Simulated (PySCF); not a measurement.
# C6H8O: a tour of settings, part 2 of 2

PySCF 2.14.0. Atoms count from 0. The steps go on from the part before.

### 6 J couplings: LC-wPBE/def2-SVP in dimethylsulfoxide

The job: settings as JSON, then the geometry in Å.

```
{"job": {"kind": "j", "xc": "LC-wPBE", "basis": "def2-SVP", "solvent": "dimethylsulfoxide", "grid": 1, "scf": {"conv": 1e-11}}, "charge": 0, "multiplicity": 1}
C      2.895861     0.974818     0.453837
C      2.054379     0.344897    -0.117585
C      1.012859    -0.402757    -0.789019
C     -0.348666     0.263296    -0.588121
C     -0.936434     0.185177     0.827481
C     -2.042597    -0.644584     0.171555
O     -1.430220    -0.518916    -1.113383
H      3.647250     1.518318     0.943660
H      1.227254    -0.458161    -1.859390
H      0.977345    -1.421710    -0.393496
H     -0.342173     1.268643    -1.026740
H     -1.253936     1.134520     1.249573
H     -0.318207    -0.347473     1.545660
H     -3.040738    -0.198415     0.185814
H     -2.106392    -1.689663     0.488243
```

Method: LC-wPBE/def2-SVP indirect spin-spin coupling, non-relativistic, IEF-PCM dimethylsulfoxide.

Output:

```text
final grid: 56040 points
cycle   1  E = -308.0525742120  dE =  1.377e+00  |g| = 6.681e-01  |ddm| = 4.118e+00
cycle   2  E = -308.0667717016  dE = -1.420e-02  |g| = 6.763e-01  |ddm| = 1.385e+00
cycle   3  E = -308.1488273004  dE = -8.206e-02  |g| = 5.487e-02  |ddm| = 6.893e-01
cycle   4  E = -308.1495439591  dE = -7.167e-04  |g| = 2.150e-02  |ddm| = 9.623e-02
cycle   5  E = -308.1496574509  dE = -1.135e-04  |g| = 7.174e-03  |ddm| = 3.610e-02
cycle   6  E = -308.1496695624  dE = -1.211e-05  |g| = 2.146e-03  |ddm| = 9.955e-03
cycle   7  E = -308.1496708367  dE = -1.274e-06  |g| = 4.999e-04  |ddm| = 3.047e-03
cycle   8  E = -308.1496709395  dE = -1.028e-07  |g| = 1.278e-04  |ddm| = 1.592e-03
cycle   9  E = -308.1496709463  dE = -6.879e-09  |g| = 3.243e-05  |ddm| = 3.892e-04
cycle  10  E = -308.1496709469  dE = -5.826e-10  |g| = 1.021e-05  |ddm| = 1.180e-04
cycle  11  E = -308.1496709470  dE = -6.480e-11  |g| = 4.119e-06  |ddm| = 2.793e-05
cycle  12  E = -308.1496709470  dE = -1.717e-11  |g| = 1.793e-06  |ddm| = 1.089e-05
cycle  13  E = -308.1496709470  dE = -2.160e-12  |g| = 9.968e-07  |ddm| = 5.046e-06
converged SCF energy = -308.1496709470

Indirect spin-spin couplings (Hz)
  i      j    bonds     total        FC       PSO       DSO        SD
  0 C    1 C    1    396.858   390.827     5.934     0.098         -
  0 C    2 C    2     19.454    19.827    -0.237    -0.136         -
  0 C    3 C    3      7.846     7.900    -0.019    -0.035         -
  0 C    4 C    4     -0.254    -0.242     0.003    -0.014         -
  0 C    6 O    4     -0.787    -0.790    -0.034     0.038         -
  0 C    7 H    1    321.154   322.849    -2.230     0.534         -
  0 C    8 H    3      8.037     7.904     0.575    -0.442         -
  0 C    9 H    3      8.055     7.926     0.554    -0.424         -
  0 C   10 H    4     -0.540    -0.455     0.025    -0.110         -
  1 C    2 C    1    148.417   149.690    -1.517     0.245         -
  1 C    3 C    2     -9.111    -9.196     0.009     0.076         -
  1 C    4 C    3      2.241     2.219    -0.015     0.038         -
  1 C    5 C    4     -0.344    -0.348     0.053    -0.048         -
  1 C    6 O    3     -7.388    -7.451     0.033     0.030         -
  1 C    7 H    2     43.256    39.236     5.232    -1.212         -
  1 C    8 H    2    -18.816   -18.673    -0.070    -0.073         -
  1 C    9 H    2    -18.645   -18.511    -0.087    -0.048         -
  1 C   10 H    3      1.464     1.323    -0.010     0.151         -
  1 C   11 H    4     -0.402    -0.430     0.063    -0.036         -
  1 C   12 H    4     -0.170    -0.338    -0.099     0.267         -
  2 C    3 C    1     83.018    83.249    -0.513     0.282         -
  2 C    4 C    2     -2.384    -2.317    -0.088     0.021         -
  2 C    5 C    3      1.760     1.782     0.026    -0.048         -
  2 C    6 O    2     -8.972    -8.982     0.023    -0.013         -
  2 C    7 H    3      4.650     4.765     0.361    -0.477         -
  2 C    8 H    1    162.578   161.039     0.602     0.938         -
  2 C    9 H    1    160.252   158.724     0.547     0.981         -
  2 C   10 H    2     -1.015    -1.001     0.019    -0.033         -
  2 C   11 H    3      4.458     4.556     0.215    -0.314         -
  2 C   12 H    3      6.139     6.036    -0.086     0.189         -
  2 C   13 H    4      0.687     0.807     0.296    -0.417         -
  2 C   14 H    4     -0.680    -0.648     0.084    -0.116         -
  3 C    4 C    1     69.141    68.037     0.834     0.270         -
  3 C    5 C    2    -16.368   -16.047    -0.370     0.049         -
  3 C    6 O    1     13.242    16.357    -2.968    -0.147         -
  3 C    7 H    4     -3.534    -3.442     0.111    -0.204         -
  3 C    8 H    2    -10.254   -10.273    -0.035     0.054         -
  3 C    9 H    2    -11.324   -11.316    -0.069     0.061         -
  3 C   10 H    1    195.057   194.341    -0.509     1.225         -
  3 C   11 H    2     -6.888    -7.031     0.215    -0.072         -
  3 C   12 H    2     -7.801    -7.992     0.237    -0.045         -
  3 C   13 H    3      3.015     3.246     0.167    -0.398         -
  3 C   14 H    3      2.700     2.949     0.148    -0.397         -
  4 C    5 C    1     68.987    67.864     0.887     0.236         -
  4 C    6 O    2     -6.916    -6.802    -0.110    -0.004         -
  4 C    8 H    3      9.189     9.316     0.292    -0.420         -
  4 C    9 H    3      2.627     2.554    -0.028     0.100         -
  4 C   10 H    2     -5.155    -5.298     0.261    -0.119         -
  4 C   11 H    1    170.435   169.150     0.375     0.910         -
  4 C   12 H    1    165.659   164.339     0.365     0.955         -
  4 C   13 H    2     -5.570    -5.691     0.318    -0.197         -
  4 C   14 H    2     -5.852    -5.963     0.303    -0.192         -
  5 C    6 O    1     14.553    18.153    -3.474    -0.126         -
  5 C    8 H    4     -0.782    -0.684     0.274    -0.372         -
  5 C    9 H    4     -0.528    -0.522    -0.017     0.011         -
  5 C   10 H    3      2.312     2.527     0.199    -0.414         -
  5 C   11 H    2     -6.999    -7.111     0.281    -0.169         -
  5 C   12 H    2     -7.163    -7.289     0.272    -0.145         -
  5 C   13 H    1    189.578   188.952    -0.320     0.946         -
  5 C   14 H    1    188.312   187.678    -0.321     0.955         -
  6 O    8 H    3     -1.137    -0.982    -0.123    -0.031         -
  6 O    9 H    3     -1.532    -1.464    -0.020    -0.048         -
  6 O   10 H    2     -7.450    -6.849    -0.677     0.076         -
  6 O   11 H    3     -0.584    -0.549    -0.279     0.243         -
  6 O   12 H    3     -0.265    -0.243    -0.260     0.238         -
  6 O   13 H    2     -7.032    -6.306    -0.842     0.116         -
  6 O   14 H    2     -6.744    -6.040    -0.818     0.113         -
  7 H    8 H    4     -4.057    -3.514     1.019    -1.562         -
  7 H    9 H    4     -4.069    -3.532     0.992    -1.529         -
  7 H   11 H    6     -0.246    -0.055     0.238    -0.429         -
  7 H   12 H    6     -0.217    -0.008     0.143    -0.352         -
  7 H   13 H    7     -0.276    -0.004     0.532    -0.804         -
  7 H   14 H    7     -0.252     0.006     0.485    -0.743         -
  8 H    9 H    2    -16.662   -16.378     1.716    -2.000         -
  8 H   10 H    3      3.060     2.965     0.171    -0.076         -
  8 H   11 H    4     -0.573    -0.053     1.221    -1.741         -
  8 H   12 H    4     -0.605    -0.160     1.129    -1.574         -
  8 H   13 H    5     -0.520    -0.048     1.085    -1.557         -
  8 H   14 H    5     -0.246     0.080     0.746    -1.073         -
  9 H   10 H    3      6.939     7.788     1.823    -2.671         -
  9 H   11 H    4     -0.736    -0.269     1.083    -1.550         -
  9 H   13 H    5     -0.421     0.052     1.002    -1.474         -
  9 H   14 H    5      0.241     0.028    -0.513     0.726         -
 10 H   11 H    3      5.864     5.667    -0.110     0.307         -
 10 H   12 H    3      3.405     4.117     1.477    -2.189         -
 10 H   13 H    4     -0.996    -0.618     0.685    -1.063         -
 10 H   14 H    4     -0.561     0.325     1.692    -2.578         -
 11 H   12 H    2    -12.950   -12.482     1.808    -2.277         -
 11 H   13 H    3      6.542     6.444     0.060     0.039         -
 11 H   14 H    3      4.018     4.782     1.550    -2.315         -
 12 H   13 H    3      3.933     4.686     1.527    -2.280         -
 12 H   14 H    3      6.609     6.476     0.000     0.133         -
 13 H   14 H    2     -8.745    -8.191     1.756    -2.310         -
```

Wall time 17 s (1 thread of Arm Neoverse V1, shared host); peak memory 0.79 GiB.

The basis is not made for couplings: without tight functions at the nuclei these values are rough.

A choice of the couplings up to four bonds, sorted by the number of bonds; isotopes 13C, 1H, 17O:

| pair | bonds | J (Hz) | Fermi contact (Hz) | dihedral (°) |
| --- | --- | --- | --- | --- |
| C0–C1 | 1 | 396.9 | 390.8 | – |
| C0–H7 | 1 | 321.2 | 322.8 | – |
| C3–H10 | 1 | 195.1 | 194.3 | – |
| C5–H13 | 1 | 189.6 | 189.0 | – |
| C5–H14 | 1 | 188.3 | 187.7 | – |
| C4–H11 | 1 | 170.4 | 169.2 | – |
| C4–H12 | 1 | 165.7 | 164.3 | – |
| C2–H8 | 1 | 162.6 | 161.0 | – |
| C2–H9 | 1 | 160.3 | 158.7 | – |
| C1–H7 | 2 | 43.3 | 39.2 | – |
| C0–C2 | 2 | 19.5 | 19.8 | – |
| C1–H8 | 2 | -18.8 | -18.7 | – |
| C1–H9 | 2 | -18.6 | -18.5 | – |
| H8–H9 | 2 | -16.7 | -16.4 | – |
| C3–C5 | 2 | -16.4 | -16.0 | – |
| H11–H12 | 2 | -12.9 | -12.5 | – |
| C3–H9 | 2 | -11.3 | -11.3 | – |
| C3–H8 | 2 | -10.3 | -10.3 | – |
| C4–H8 | 3 | 9.2 | 9.3 | 169 |
| C0–H9 | 3 | 8.1 | 7.9 | – |
| C0–H8 | 3 | 8.0 | 7.9 | – |
| C0–C3 | 3 | 7.8 | 7.9 | – |
| C1–O6 | 3 | -7.4 | -7.5 | -174 |
| H9–H10 | 3 | 6.9 | 7.8 | -177 |
| H12–H14 | 3 | 6.6 | 6.5 | 0 |
| H11–H13 | 3 | 6.5 | 6.4 | 0 |
| C2–H12 | 3 | 6.1 | 6.0 | 0 |
| H7–H9 | 4 | -4.1 | -3.5 | – |
| H7–H8 | 4 | -4.1 | -3.5 | – |
| C3–H7 | 4 | -3.5 | -3.4 | – |

The spin-dipole term was not solved, so all couplings lack that part.

The response was solved for the nuclei of C, H alone, so couplings that need other nuclei can be missing.

Quadrupole couplings from the field gradients of the same density:

| atom | isotope | eQq/h (MHz) | η |
| --- | --- | --- | --- |
| O6 | 17O | 11.0 | 0.82 |

Shifts (B3LYP/pcSseg-1, unscaled) and these couplings together give the proton spectrum at 600 MHz below.

1H NMR δ 4.94 (m, 1H), 4.82 (m, 1H), 4.75 (ddd, J = 8.7, 6.6, 4.0 Hz, 1H), 2.89 (dtd, J = 12.9, 6.2, 4.0 Hz, 1H), 2.79 (ddd, J = 16.7, 4.1, 3.1 Hz, 1H), 2.63 (ddd, J = 16.7, 6.9, 4.1 Hz, 1H), 2.41 (ddt, J = 12.9, 6.6, 3.7 Hz, 1H), 1.19 (t, J = 4.1 Hz, 1H).

### 7 Results

This closing draws on all 2 parts.

| quantity | value |
| --- | --- |
| lowest singlet (B3LYP/def2-SVPD) | 6.55 eV (189 nm), f = 0.007 |
| brightest single state of those computed | state 11, 7.65 eV, f = 0.062 |
| lowest triplet | 5.53 eV |
| 13C shifts against TMS (B3LYP/pcSseg-1) | 85.7, 83.2, 73.7, 71.3, 31.0, 30.1 ppm |
| 1H shifts against TMS (B3LYP/pcSseg-1) | 4.94, 4.82, 4.75, 2.89, 2.79, 2.63, 2.41, 1.19 ppm |
| 17O shifts against H2O (B3LYP/pcSseg-1) | 54.5 ppm |
| largest coupling of the table (LC-wPBE/def2-SVP) | 1J(C,C) C0–C1, 396.9 Hz |
| property runs in this session | 5, of which 1 failed and 1 gave unsound results |

What this shows: Single values in the summary come from the first sound run of each kind (B3LYP/def2-SVPD; LC-wPBE/def2-SVP; B3LYP/pcSseg-1), which need not be the best level. The first singlet state (HOMO→LUMO 0.85) lies at 6.55 eV and is weak; of the 12 states computed, the strongest absorption comes from state 11 at 7.65 eV. The lowest triplet lies 1.02 eV below the lowest singlet (triplets in Tamm-Dancoff, singlets in full TDDFT). At B3LYP/def2-SVPD, states above −ε(HOMO) (7.10 eV) lie where TDDFT describes them poorly and they hang on the basis; the brightest is among them. H10 (hydrogen on an sp3 CH bonded to O) lies farthest downfield among hydrogen, at 4.94 ppm; its carbon carries O, an electronegative neighbour. At B3LYP/pcSseg-1: The widest tensor belongs to C1: span 292 ppm, with a paramagnetic part of -165 ppm. Of the pairs tabulated at LC-wPBE/def2-SVP, C0–C1 couples most strongly (396.9 Hz; Fermi contact 390.8 Hz). Couplings across rotatable bonds belong to this one conformer; where others are populated, the observed values are averages. Couplings from bases without tight functions are rough.
